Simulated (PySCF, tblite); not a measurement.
# C₇H₁₂Se: changes of charge

Wanted: changes of charge for C₇H₁₂Se (`CC(C)[C@@H]1C=C[Se]C1`).

Computed with tblite 0.8.0 and PySCF 2.14.0 and routines of our own; the level stands in each step. Atoms count from 0.

### 1 The system as given

20 atoms, charge 0, multiplicity 1; geometry from: start built from the parent or by distance geometry.

### 2 Geometry optimisation with GFN2-xTB

The job: settings as JSON, then the geometry in Å.

```
{"job": {"kind": "relax", "xc": "GFN2-xTB", "basis": "xTB"}, "charge": 0, "multiplicity": 1}
C     -1.696500    -0.706800    -1.193700
C     -0.632400    -0.765700    -0.132500
C     -1.148600    -0.284100     1.243400
C      0.678700    -0.036300    -0.580000
C      1.821600    -0.399100     0.360900
C      2.277000     0.566000     1.125500
Se     1.397400     2.249800     0.966600
C      0.589200     1.497200    -0.616500
H     -2.566400    -1.344900    -0.900000
H     -2.088000     0.335000    -1.320500
H     -1.329300    -1.079700    -2.165200
H     -0.386000    -1.860400     0.014700
H     -0.404700    -0.369000     2.048200
H     -2.032100    -0.893100     1.536800
H     -1.498700     0.799800     1.177500
H      0.943100    -0.420600    -1.552400
H      2.249400    -1.388400     0.378900
H      3.123000     0.400900     1.801200
H     -0.466900     1.856600    -0.710200
H      1.160000     1.864200    -1.488600
```

The run is started by

```console
> OMP_NUM_THREADS=1 python redox_run.py task.json out
```

The driver reads the jobs from task.json and runs them one after another.

The program printed:

```text
step      E/eV     max force
  0    -659.92240    1.457
  1    -660.07718    0.843
  2    -660.11219    0.515
  3    -660.13057    0.291
  4    -660.13928    0.225
  5    -660.14446    0.171
  6    -660.15085    0.174
  7    -660.15430    0.104
  8    -660.15627    0.082
  9    -660.15734    0.066
 10    -660.15821    0.070
 11    -660.15897    0.068
 12    -660.15972    0.066
 13    -660.16051    0.076
 14    -660.16144    0.099
 15    -660.16247    0.096
 16    -660.16344    0.072
 17    -660.16423    0.069
 18    -660.16478    0.046
 19    -660.16515    0.044
 20    -660.16542    0.038
 21    -660.16569    0.051
 22    -660.16597    0.045
 23    -660.16621    0.034
 24    -660.16636    0.025
 25    -660.16647    0.025
 26    -660.16658    0.031
 27    -660.16670    0.028
 28    -660.16680    0.024
 29    -660.16687    0.015
 30    -660.16693    0.016
 31    -660.16698    0.019
 32    -660.16703    0.016
 33    -660.16706    0.011
 34    -660.16708    0.012
 35    -660.16711    0.011
 36    -660.16714    0.015
 37    -660.16718    0.015
 38    -660.16721    0.013
 39    -660.16725    0.013
 40    -660.16727    0.013
 41    -660.16729    0.010
```

Step by step: (not every step is listed)

| step | energy from step 0 (eV) | largest force (eV/Å) |
| --- | --- | --- |
| 0 | 0.0000 | 1.4571 |
| 1 | -0.1548 | 0.8425 |
| 2 | -0.1898 | 0.5152 |
| 3 | -0.2082 | 0.2913 |
| 4 | -0.2169 | 0.2252 |
| 5 | -0.2221 | 0.1711 |
| 6 | -0.2284 | 0.1735 |
| 7 | -0.2319 | 0.1042 |
| 8 | -0.2339 | 0.0824 |
| 10 | -0.2358 | 0.0698 |
| 12 | -0.2373 | 0.0663 |
| 14 | -0.2390 | 0.0989 |
| 16 | -0.2410 | 0.0723 |
| 18 | -0.2424 | 0.0457 |
| 20 | -0.2430 | 0.0384 |
| 22 | -0.2436 | 0.0447 |
| 24 | -0.2440 | 0.0246 |
| 26 | -0.2442 | 0.0309 |
| 28 | -0.2444 | 0.0244 |
| 30 | -0.2445 | 0.0164 |
| 32 | -0.2446 | 0.0163 |
| 34 | -0.2447 | 0.0117 |
| 36 | -0.2447 | 0.0153 |
| 37 | -0.2448 | 0.0150 |
| 38 | -0.2448 | 0.0135 |
| 39 | -0.2448 | 0.0130 |
| 40 | -0.2449 | 0.0131 |
| 41 | -0.2449 | 0.0099 |

Distances of close pairs at the start and the end, largest changes first:

| bond | before (Å) | after (Å) | change (Å) |
| --- | --- | --- | --- |
| C2–H14 | 1.141 | 1.087 | -0.053 |
| Se6–C7 | 1.930 | 1.978 | +0.048 |
| C1–H11 | 1.132 | 1.097 | -0.035 |
| C0–H9 | 1.120 | 1.088 | -0.033 |
| C7–H18 | 1.120 | 1.088 | -0.031 |
| C0–H8 | 1.118 | 1.088 | -0.030 |
| C2–H13 | 1.112 | 1.088 | -0.025 |
| C0–C1 | 1.504 | 1.528 | +0.024 |

The end geometry stands in the next job.

### 3 Vibrational analysis with GFN2-xTB

The job: settings as JSON, then the geometry in Å.

```
{"job": {"kind": "ir", "xc": "GFN2-xTB", "basis": "xTB"}, "charge": 0, "multiplicity": 1}
C     -1.702427    -0.695342    -1.188036
C     -0.610822    -0.785536    -0.123276
C     -1.118497    -0.270660     1.219719
C      0.677825    -0.058827    -0.576875
C      1.809390    -0.396907     0.350954
C      2.257810     0.547429     1.164820
Se     1.429836     2.234464     0.959588
C      0.549736     1.466825    -0.636916
H     -2.564104    -1.288450    -0.889946
H     -2.033454     0.331155    -1.327893
H     -1.342314    -1.073201    -2.142916
H     -0.346651    -1.843409    -0.004036
H     -0.341501    -0.344509     1.977267
H     -1.973274    -0.858366     1.547092
H     -1.431300     0.768527     1.149756
H      0.914595    -0.427922    -1.582131
H      2.188818    -1.406818     0.361157
H      3.029934     0.438564     1.907025
H     -0.481167     1.813551    -0.668199
H      1.077271     1.870789    -1.503227
```

The program printed:

```text
mode    cm-1     km/mol
  1      65.1      0.63
  2      82.0      0.26
  3     195.9      0.21
  4     200.3      0.01
  5     222.0      0.02
  6     264.5      1.51
  7     308.6      1.02
  8     361.5      0.53
  9     380.0      1.98
 10     471.6      0.74
 11     524.6      4.31
 12     554.9     12.43
 13     645.5      6.01
 14     726.4     16.04
 15     766.8      6.92
 16     781.1      1.32
 17     842.6      0.06
 18     872.2      7.76
 19     939.4      2.98
 20     951.4      1.15
 21     984.3      0.87
 22    1005.0      2.43
 23    1031.4      7.85
 24    1084.1      9.84
 25    1099.5      3.43
 26    1138.2      3.46
 27    1153.4      1.68
 28    1194.1     16.76
 29    1202.0      5.46
 30    1230.8     26.25
 31    1261.4     16.74
 32    1279.8      1.25
 33    1330.8      8.44
 34    1342.2      3.86
 35    1410.7      5.42
 36    1422.0      5.61
 37    1442.6      1.58
 38    1494.1      1.34
 39    1501.3      1.09
 40    1505.1      5.88
 41    1510.0      6.33
 42    1636.1     22.00
 43    2904.0     32.89
 44    2918.0     44.81
 45    2955.0     27.24
 46    2999.6      9.72
 47    3026.1     32.94
 48    3029.0      2.88
 49    3032.3     71.71
 50    3034.4     39.65
 51    3040.4     41.41
 52    3042.5     27.71
 53    3080.2     18.87
 54    3102.0     30.88
ZPE 446.081  H(298)-E 472.766  G(298)-E 356.254 kJ/mol  S 390.78 J/(mol K)
```

The strongest bands and the atoms that carry them (share of the mass-weighted mode):

| cm⁻¹ | km/mol | atoms |
| --- | --- | --- |
| 2904 | 32.9 | H15 89 % |
| 2918 | 44.8 | H11 90 % |
| 3026 | 32.9 | H10 74 % |
| 3032 | 71.7 | H13 35 %, H9 26 %, H12 15 %, H8 11 % |
| 3034 | 39.6 | H14 36 %, H12 33 %, H8 14 % |
| 3040 | 41.4 | H8 31 %, H9 28 %, H12 27 % |
| 3042 | 27.7 | H14 33 %, H13 24 %, H12 16 %, H8 11 % |
| 3102 | 30.9 | H17 82 % |

### 4 Single point (C7H12Se): PBE0-D3(BJ)/ma-def2-SVP

Geometry: GFN2-xTB.

Settings changed since step 3:

```diff
@@ -1,2 +1,2 @@
-{"job": {"kind": "ir", "xc": "GFN2-xTB", "basis": "xTB"}, "charge": 0, "multiplicity": 1}
+{"job": {"kind": "sp", "xc": "PBE0", "basis": "ma-def2-SVP", "d3": "d3bj", "grid": 2}, "charge": 0, "multiplicity": 1}
 C     -1.702427    -0.695342    -1.188036
```

The program printed:

```text
coarse grid: 73256 points
cycle   1  E = -2674.3810644480  dE = -1.836e-02  |g| = 3.962e-01  |ddm| = 8.637e+00
cycle   2  E = -2674.3713046054  dE =  9.760e-03  |g| = 4.457e-01  |ddm| = 2.428e+00
cycle   3  E = -2674.4225158954  dE = -5.121e-02  |g| = 7.826e-02  |ddm| = 1.565e+00
cycle   4  E = -2674.4239626114  dE = -1.447e-03  |g| = 4.001e-02  |ddm| = 5.674e-01
cycle   5  E = -2674.4243734858  dE = -4.109e-04  |g| = 9.132e-03  |ddm| = 8.009e-02
cycle   6  E = -2674.4243923705  dE = -1.888e-05  |g| = 3.992e-03  |ddm| = 5.681e-02
cycle   7  E = -2674.4243961965  dE = -3.826e-06  |g| = 4.022e-04  |ddm| = 1.001e-02
final grid: 156000 points
cycle   8  E = -2674.4243559606  dE = -9.506e-08  |g| = 5.303e-04  |ddm| = 1.877e-02
cycle   9  E = -2674.4243558659  dE =  9.474e-08  |g| = 7.989e-04  |ddm| = 3.935e-03
cycle  10  E = -2674.4243560324  dE = -1.665e-07  |g| = 1.006e-04  |ddm| = 2.279e-03
cycle  11  E = -2674.4243560349  dE = -2.512e-09  |g| = 1.440e-05  |ddm| = 2.728e-04
converged SCF energy = -2674.4243560349
```

Run time: 33 s. Hardware: 1 thread of Arm Neoverse N1, shared host; peak memory 0.76 GiB.

### 5 Single point (C7H12Se+ (doublet)): PBE0-D3(BJ)/ma-def2-SVP

Geometry: GFN2-xTB, that of another charge or spin state.

Settings changed since step 4:

```diff
@@ -1,2 +1,2 @@
-{"job": {"kind": "sp", "xc": "PBE0", "basis": "ma-def2-SVP", "d3": "d3bj", "grid": 2}, "charge": 0, "multiplicity": 1}
+{"job": {"kind": "sp", "xc": "PBE0", "basis": "ma-def2-SVP", "d3": "d3bj", "grid": 2}, "charge": 1, "multiplicity": 2}
 C     -1.702427    -0.695342    -1.188036
```

The program printed:

```text
final grid: 156000 points
cycle   1  E = -2674.1152452562  dE = -5.190e-03  |g| = 2.288e-01  |ddm| = 4.141e+00
cycle   2  E = -2674.1073730895  dE =  7.872e-03  |g| = 2.793e-01  |ddm| = 3.620e+00
cycle   3  E = -2674.1436826701  dE = -3.631e-02  |g| = 4.305e-02  |ddm| = 1.571e+00
cycle   4  E = -2674.1446080571  dE = -9.254e-04  |g| = 1.305e-02  |ddm| = 2.048e-01
cycle   5  E = -2674.1447326131  dE = -1.246e-04  |g| = 3.347e-03  |ddm| = 5.870e-02
cycle   6  E = -2674.1447497285  dE = -1.712e-05  |g| = 2.570e-03  |ddm| = 2.004e-02
cycle   7  E = -2674.1447568541  dE = -7.126e-06  |g| = 1.238e-03  |ddm| = 1.049e-02
cycle   8  E = -2674.1447595182  dE = -2.664e-06  |g| = 6.738e-04  |ddm| = 9.091e-03
cycle   9  E = -2674.1447600940  dE = -5.759e-07  |g| = 2.182e-04  |ddm| = 4.628e-03
cycle  10  E = -2674.1447601524  dE = -5.835e-08  |g| = 9.225e-05  |ddm| = 1.237e-03
cycle  11  E = -2674.1447601634  dE = -1.104e-08  |g| = 4.931e-05  |ddm| = 6.074e-04
cycle  12  E = -2674.1447601655  dE = -2.090e-09  |g| = 2.416e-05  |ddm| = 2.393e-04
converged SCF energy = -2674.1447601655
```

It took 68 s on 1 thread of Arm Neoverse N1, shared host; peak memory 0.82 GiB.

### 6 Geometry optimisation with GFN2-xTB

This step treats C₇H₁₂Se+ (doublet), labelled `CC(C)[C@@H]1[CH]C=[Se+]C1` (the label fixes atoms and charge, not where charge and spin sit).

The job: settings as JSON, then the geometry in Å.

```
{"job": {"kind": "relax", "xc": "GFN2-xTB", "basis": "xTB"}, "charge": 1, "multiplicity": 2}
C     -1.686200    -0.701500    -1.193300
C     -0.621600    -0.776900    -0.146300
C     -1.101000    -0.278300     1.222900
C      0.675300    -0.044200    -0.597500
C      1.806200    -0.400700     0.362300
C      2.246800     0.545700     1.156000
Se     1.430300     2.240300     0.948600
C      0.561200     1.475800    -0.631900
H     -2.555100    -1.295300    -0.891200
H     -2.042800     0.328500    -1.322600
H     -1.349200    -1.077200    -2.149800
H     -0.355100    -1.850100    -0.004200
H     -0.352700    -0.342200     1.993900
H     -1.965900    -0.860300     1.538200
H     -1.438800     0.785500     1.150300
H      0.908200    -0.426000    -1.561100
H      2.190000    -1.400600     0.364200
H      3.026400     0.427100     1.903500
H     -0.483300     1.819400    -0.659800
H      1.086600     1.873600    -1.494400
```

The program printed:

```text
step      E/eV     max force
  0    -647.78299    2.300
  1    -647.90058    1.262
  2    -647.91984    0.245
  3    -647.92364    0.135
  4    -647.92579    0.094
  5    -647.92668    0.066
  6    -647.92730    0.057
  7    -647.92759    0.032
  8    -647.92777    0.029
  9    -647.92792    0.031
 10    -647.92807    0.036
 11    -647.92819    0.027
 12    -647.92830    0.027
 13    -647.92840    0.032
 14    -647.92850    0.029
 15    -647.92861    0.031
 16    -647.92871    0.024
 17    -647.92880    0.021
 18    -647.92887    0.022
 19    -647.92892    0.017
 20    -647.92897    0.020
 21    -647.92902    0.018
 22    -647.92908    0.017
 23    -647.92915    0.018
 24    -647.92922    0.025
 25    -647.92929    0.027
 26    -647.92936    0.018
 27    -647.92943    0.018
 28    -647.92952    0.028
 29    -647.92963    0.034
 30    -647.92975    0.033
 31    -647.92985    0.021
 32    -647.92995    0.024
 33    -647.93005    0.026
 34    -647.93017    0.032
 35    -647.93028    0.025
 36    -647.93037    0.021
 37    -647.93045    0.021
 38    -647.93055    0.029
 39    -647.93066    0.030
 40    -647.93075    0.021
 41    -647.93079    0.015
 42    -647.93081    0.012
 43    -647.93083    0.012
 44    -647.93085    0.011
 45    -647.93087    0.014
 46    -647.93090    0.013
 47    -647.93093    0.016
 48    -647.93096    0.015
 49    -647.93099    0.012
 50    -647.93101    0.014
 51    -647.93104    0.013
 52    -647.93107    0.014
 53    -647.93110    0.012
 54    -647.93112    0.011
 55    -647.93114    0.011
 56    -647.93116    0.009
```

Relaxation path: (not every step is listed)

| step | energy from step 0 (eV) | largest force (eV/Å) |
| --- | --- | --- |
| 0 | 0.0000 | 2.2998 |
| 1 | -0.1176 | 1.2619 |
| 2 | -0.1368 | 0.2454 |
| 3 | -0.1406 | 0.1348 |
| 4 | -0.1428 | 0.0938 |
| 5 | -0.1437 | 0.0660 |
| 6 | -0.1443 | 0.0565 |
| 7 | -0.1446 | 0.0318 |
| 8 | -0.1448 | 0.0289 |
| 12 | -0.1453 | 0.0270 |
| 16 | -0.1457 | 0.0239 |
| 20 | -0.1460 | 0.0203 |
| 24 | -0.1462 | 0.0249 |
| 28 | -0.1465 | 0.0282 |
| 32 | -0.1470 | 0.0244 |
| 36 | -0.1474 | 0.0206 |
| 40 | -0.1478 | 0.0214 |
| 44 | -0.1479 | 0.0107 |
| 48 | -0.1480 | 0.0154 |
| 51 | -0.1481 | 0.0135 |
| 52 | -0.1481 | 0.0139 |
| 53 | -0.1481 | 0.0124 |
| 54 | -0.1481 | 0.0114 |
| 55 | -0.1481 | 0.0108 |
| 56 | -0.1482 | 0.0090 |

Distances of close pairs at the start and the end, largest changes first:

| bond | before (Å) | after (Å) | change (Å) |
| --- | --- | --- | --- |
| C3–C4 | 1.526 | 1.475 | -0.050 |
| C5–Se6 | 1.892 | 1.856 | -0.036 |
| C4–C5 | 1.311 | 1.347 | +0.035 |
| C3–H15 | 1.062 | 1.094 | +0.032 |
| C2–H14 | 1.119 | 1.090 | -0.029 |
| C0–C1 | 1.495 | 1.522 | +0.027 |
| C1–H11 | 1.115 | 1.094 | -0.021 |
| C1–C3 | 1.556 | 1.577 | +0.021 |

The end geometry stands in the next job.

### 7 Infrared spectrum with GFN2-xTB

The job: settings as JSON, then the geometry in Å.

```
{"job": {"kind": "ir", "xc": "GFN2-xTB", "basis": "xTB"}, "charge": 1, "multiplicity": 2}
C     -1.702105    -0.679662    -1.173373
C     -0.610966    -0.788901    -0.117307
C     -1.082184    -0.268712     1.231631
C      0.700319    -0.057781    -0.600884
C      1.805277    -0.384828     0.320093
C      2.207121     0.570607     1.179993
Se     1.348258     2.202535     0.967734
C      0.553260     1.460013    -0.657554
H     -2.546035    -1.298115    -0.876567
H     -2.063746     0.338795    -1.285763
H     -1.356651    -1.035371    -2.140480
H     -0.339470    -1.843465    -0.012448
H     -0.339764    -0.431281     2.010144
H     -1.984492    -0.804485     1.518391
H     -1.337423     0.790392     1.201378
H      0.902522    -0.457231    -1.599271
H      2.214060    -1.383557     0.337800
H      2.953111     0.443319     1.946886
H     -0.473321     1.803481    -0.769832
H      1.131636     1.866963    -1.492715
```

The program printed:

```text
mode    cm-1     km/mol
  1      60.2      0.20
  2      69.2      0.17
  3     193.0      0.46
  4     203.9      0.14
  5     216.1      0.27
  6     274.8      1.13
  7     309.8      0.19
  8     370.2      0.93
  9     387.9      0.45
 10     452.9      1.59
 11     522.8      3.69
 12     550.7     16.72
 13     667.8      0.19
 14     723.3     28.27
 15     767.4      0.47
 16     785.0      8.11
 17     833.5      4.81
 18     863.6      2.88
 19     940.0      2.88
 20     949.3      7.65
 21     953.5     13.67
 22     977.8     10.39
 23    1034.5     26.37
 24    1058.9      3.99
 25    1075.8     30.82
 26    1109.7     50.55
 27    1115.3     23.19
 28    1161.3     18.75
 29    1168.6     53.98
 30    1200.5     12.10
 31    1211.6     37.17
 32    1257.8      2.45
 33    1296.0     37.74
 34    1315.2      3.80
 35    1383.1     23.45
 36    1407.2     22.60
 37    1425.1     30.76
 38    1464.5      3.71
 39    1473.1      5.99
 40    1482.6     10.17
 41    1484.6     21.64
 42    1510.6     24.55
 43    2934.8      1.80
 44    2943.2      2.28
 45    2953.6      6.16
 46    3005.6     19.59
 47    3011.3      3.06
 48    3033.3     16.10
 49    3041.8      2.92
 50    3046.3      8.33
 51    3051.6     21.07
 52    3055.7      8.24
 53    3090.3      3.50
 54    3104.6      7.15
ZPE 442.506  H(298)-E 469.356  G(298)-E 350.950 kJ/mol  S 397.14 J/(mol K)
```

The strongest bands and the atoms that carry them (share of the mass-weighted mode):

| cm⁻¹ | km/mol | atoms |
| --- | --- | --- |
| 723 | 28.3 | C1 18 %, C7 14 %, H19 10 %, H17 10 % |
| 1034 | 26.4 | H17 24 %, C3 18 %, H15 18 % |
| 1076 | 30.8 | H17 32 %, H16 24 % |
| 1110 | 50.5 | H15 31 %, H19 14 %, C3 10 % |
| 1169 | 54.0 | C1 29 %, C0 13 %, H9 11 % |
| 1212 | 37.2 | H15 23 %, H16 20 %, H11 14 % |
| 1296 | 37.7 | H11 49 %, C3 20 %, H15 14 % |
| 1425 | 30.8 | H8 21 %, H10 17 %, H9 16 %, C0 11 % |

### 8 Single point (C₇H₁₂Se): PBE0-D3(BJ)/ma-def2-SVP

Geometry: GFN2-xTB, that of another charge or spin state.

Settings changed since step 7:

```diff
@@ -1,2 +1,2 @@
-{"job": {"kind": "ir", "xc": "GFN2-xTB", "basis": "xTB"}, "charge": 1, "multiplicity": 2}
+{"job": {"kind": "sp", "xc": "PBE0", "basis": "ma-def2-SVP", "d3": "d3bj", "grid": 2}, "charge": 0, "multiplicity": 1}
 C     -1.702105    -0.679662    -1.173373
```

The program printed:

```text
coarse grid: 73256 points
cycle   1  E = -2674.3781128156  dE =  2.898e-02  |g| = 3.992e-01  |ddm| = 8.874e+00
cycle   2  E = -2674.3658679549  dE =  1.224e-02  |g| = 4.588e-01  |ddm| = 2.430e+00
cycle   3  E = -2674.4199879208  dE = -5.412e-02  |g| = 8.398e-02  |ddm| = 1.560e+00
cycle   4  E = -2674.4216491276  dE = -1.661e-03  |g| = 4.195e-02  |ddm| = 5.388e-01
cycle   5  E = -2674.4220959925  dE = -4.469e-04  |g| = 9.834e-03  |ddm| = 8.107e-02
cycle   6  E = -2674.4221186870  dE = -2.269e-05  |g| = 3.978e-03  |ddm| = 5.984e-02
cycle   7  E = -2674.4221224346  dE = -3.748e-06  |g| = 4.115e-04  |ddm| = 9.733e-03
final grid: 156000 points
cycle   8  E = -2674.4220539222  dE = -7.539e-08  |g| = 5.224e-04  |ddm| = 1.723e-02
cycle   9  E = -2674.4220538421  dE =  8.006e-08  |g| = 7.573e-04  |ddm| = 4.215e-03
cycle  10  E = -2674.4220539908  dE = -1.487e-07  |g| = 9.574e-05  |ddm| = 2.372e-03
cycle  11  E = -2674.4220539931  dE = -2.277e-09  |g| = 1.445e-05  |ddm| = 2.341e-04
converged SCF energy = -2674.4220539931
```

Run time: 33 s. Hardware: 1 thread of Arm Neoverse N1, shared host; peak memory 0.75 GiB.

### 9 Single point (C₇H₁₂Se+ (doublet), CC(C)[C@@H]1[CH]C=[Se+]C1): PBE0-D3(BJ)/ma-def2-SVP

Geometry: GFN2-xTB.

Settings changed since step 8:

```diff
@@ -1,2 +1,2 @@
-{"job": {"kind": "sp", "xc": "PBE0", "basis": "ma-def2-SVP", "d3": "d3bj", "grid": 2}, "charge": 0, "multiplicity": 1}
+{"job": {"kind": "sp", "xc": "PBE0", "basis": "ma-def2-SVP", "d3": "d3bj", "grid": 2}, "charge": 1, "multiplicity": 2}
 C     -1.702105    -0.679662    -1.173373
```

The program printed:

```text
final grid: 156000 points
cycle   1  E = -2674.1203192178  dE = -6.024e-03  |g| = 2.218e-01  |ddm| = 3.969e+00
cycle   2  E = -2674.1159348383  dE =  4.384e-03  |g| = 2.593e-01  |ddm| = 3.546e+00
cycle   3  E = -2674.1469675968  dE = -3.103e-02  |g| = 3.050e-02  |ddm| = 1.600e+00
cycle   4  E = -2674.1474086069  dE = -4.410e-04  |g| = 1.151e-02  |ddm| = 1.279e-01
cycle   5  E = -2674.1475007860  dE = -9.218e-05  |g| = 2.973e-03  |ddm| = 5.100e-02
cycle   6  E = -2674.1475167325  dE = -1.595e-05  |g| = 2.070e-03  |ddm| = 1.919e-02
cycle   7  E = -2674.1475224414  dE = -5.709e-06  |g| = 1.023e-03  |ddm| = 9.678e-03
cycle   8  E = -2674.1475244810  dE = -2.040e-06  |g| = 6.352e-04  |ddm| = 9.560e-03
cycle   9  E = -2674.1475248829  dE = -4.019e-07  |g| = 2.155e-04  |ddm| = 3.715e-03
cycle  10  E = -2674.1475249304  dE = -4.749e-08  |g| = 8.819e-05  |ddm| = 1.090e-03
cycle  11  E = -2674.1475249400  dE = -9.677e-09  |g| = 4.602e-05  |ddm| = 5.573e-04
converged SCF energy = -2674.1475249400
```

Run time: 63 s. Hardware: 1 thread of Arm Neoverse N1, shared host; peak memory 0.82 GiB.

### 10 Single point (C₇H₁₂Se): PBE0-D3(BJ)/ma-def2-SVP in acetonitrile

Geometry: GFN2-xTB.

The job: settings as JSON, then the geometry in Å.

```
{"job": {"kind": "sp", "xc": "PBE0", "basis": "ma-def2-SVP", "d3": "d3bj", "grid": 2, "solvent": "acetonitrile"}, "charge": 0, "multiplicity": 1}
C     -1.702427    -0.695342    -1.188036
C     -0.610822    -0.785536    -0.123276
C     -1.118497    -0.270660     1.219719
C      0.677825    -0.058827    -0.576875
C      1.809390    -0.396907     0.350954
C      2.257810     0.547429     1.164820
Se     1.429836     2.234464     0.959588
C      0.549736     1.466825    -0.636916
H     -2.564104    -1.288450    -0.889946
H     -2.033454     0.331155    -1.327893
H     -1.342314    -1.073201    -2.142916
H     -0.346651    -1.843409    -0.004036
H     -0.341501    -0.344509     1.977267
H     -1.973274    -0.858366     1.547092
H     -1.431300     0.768527     1.149756
H      0.914595    -0.427922    -1.582131
H      2.188818    -1.406818     0.361157
H      3.029934     0.438564     1.907025
H     -0.481167     1.813551    -0.668199
H      1.077271     1.870789    -1.503227
```

The program printed:

```text
final grid: 156000 points
cycle   1  E = -2674.4297596134  dE = -6.300e-04  |g| = 1.870e-02  |ddm| = 9.697e-01
cycle   2  E = -2674.4296956035  dE =  6.401e-05  |g| = 2.610e-02  |ddm| = 1.633e-01
cycle   3  E = -2674.4298754667  dE = -1.799e-04  |g| = 3.751e-03  |ddm| = 6.380e-02
cycle   4  E = -2674.4298789423  dE = -3.476e-06  |g| = 1.334e-03  |ddm| = 2.330e-02
cycle   5  E = -2674.4298793366  dE = -3.943e-07  |g| = 3.893e-04  |ddm| = 6.281e-03
cycle   6  E = -2674.4298793765  dE = -3.992e-08  |g| = 1.222e-04  |ddm| = 3.765e-03
cycle   7  E = -2674.4298793806  dE = -4.037e-09  |g| = 2.459e-05  |ddm| = 6.185e-04
converged SCF energy = -2674.4298793806
```

Wall time 30 s (1 thread of Arm Neoverse N1, shared host); peak memory 0.95 GiB.

(Continued in part 2 of 2.)
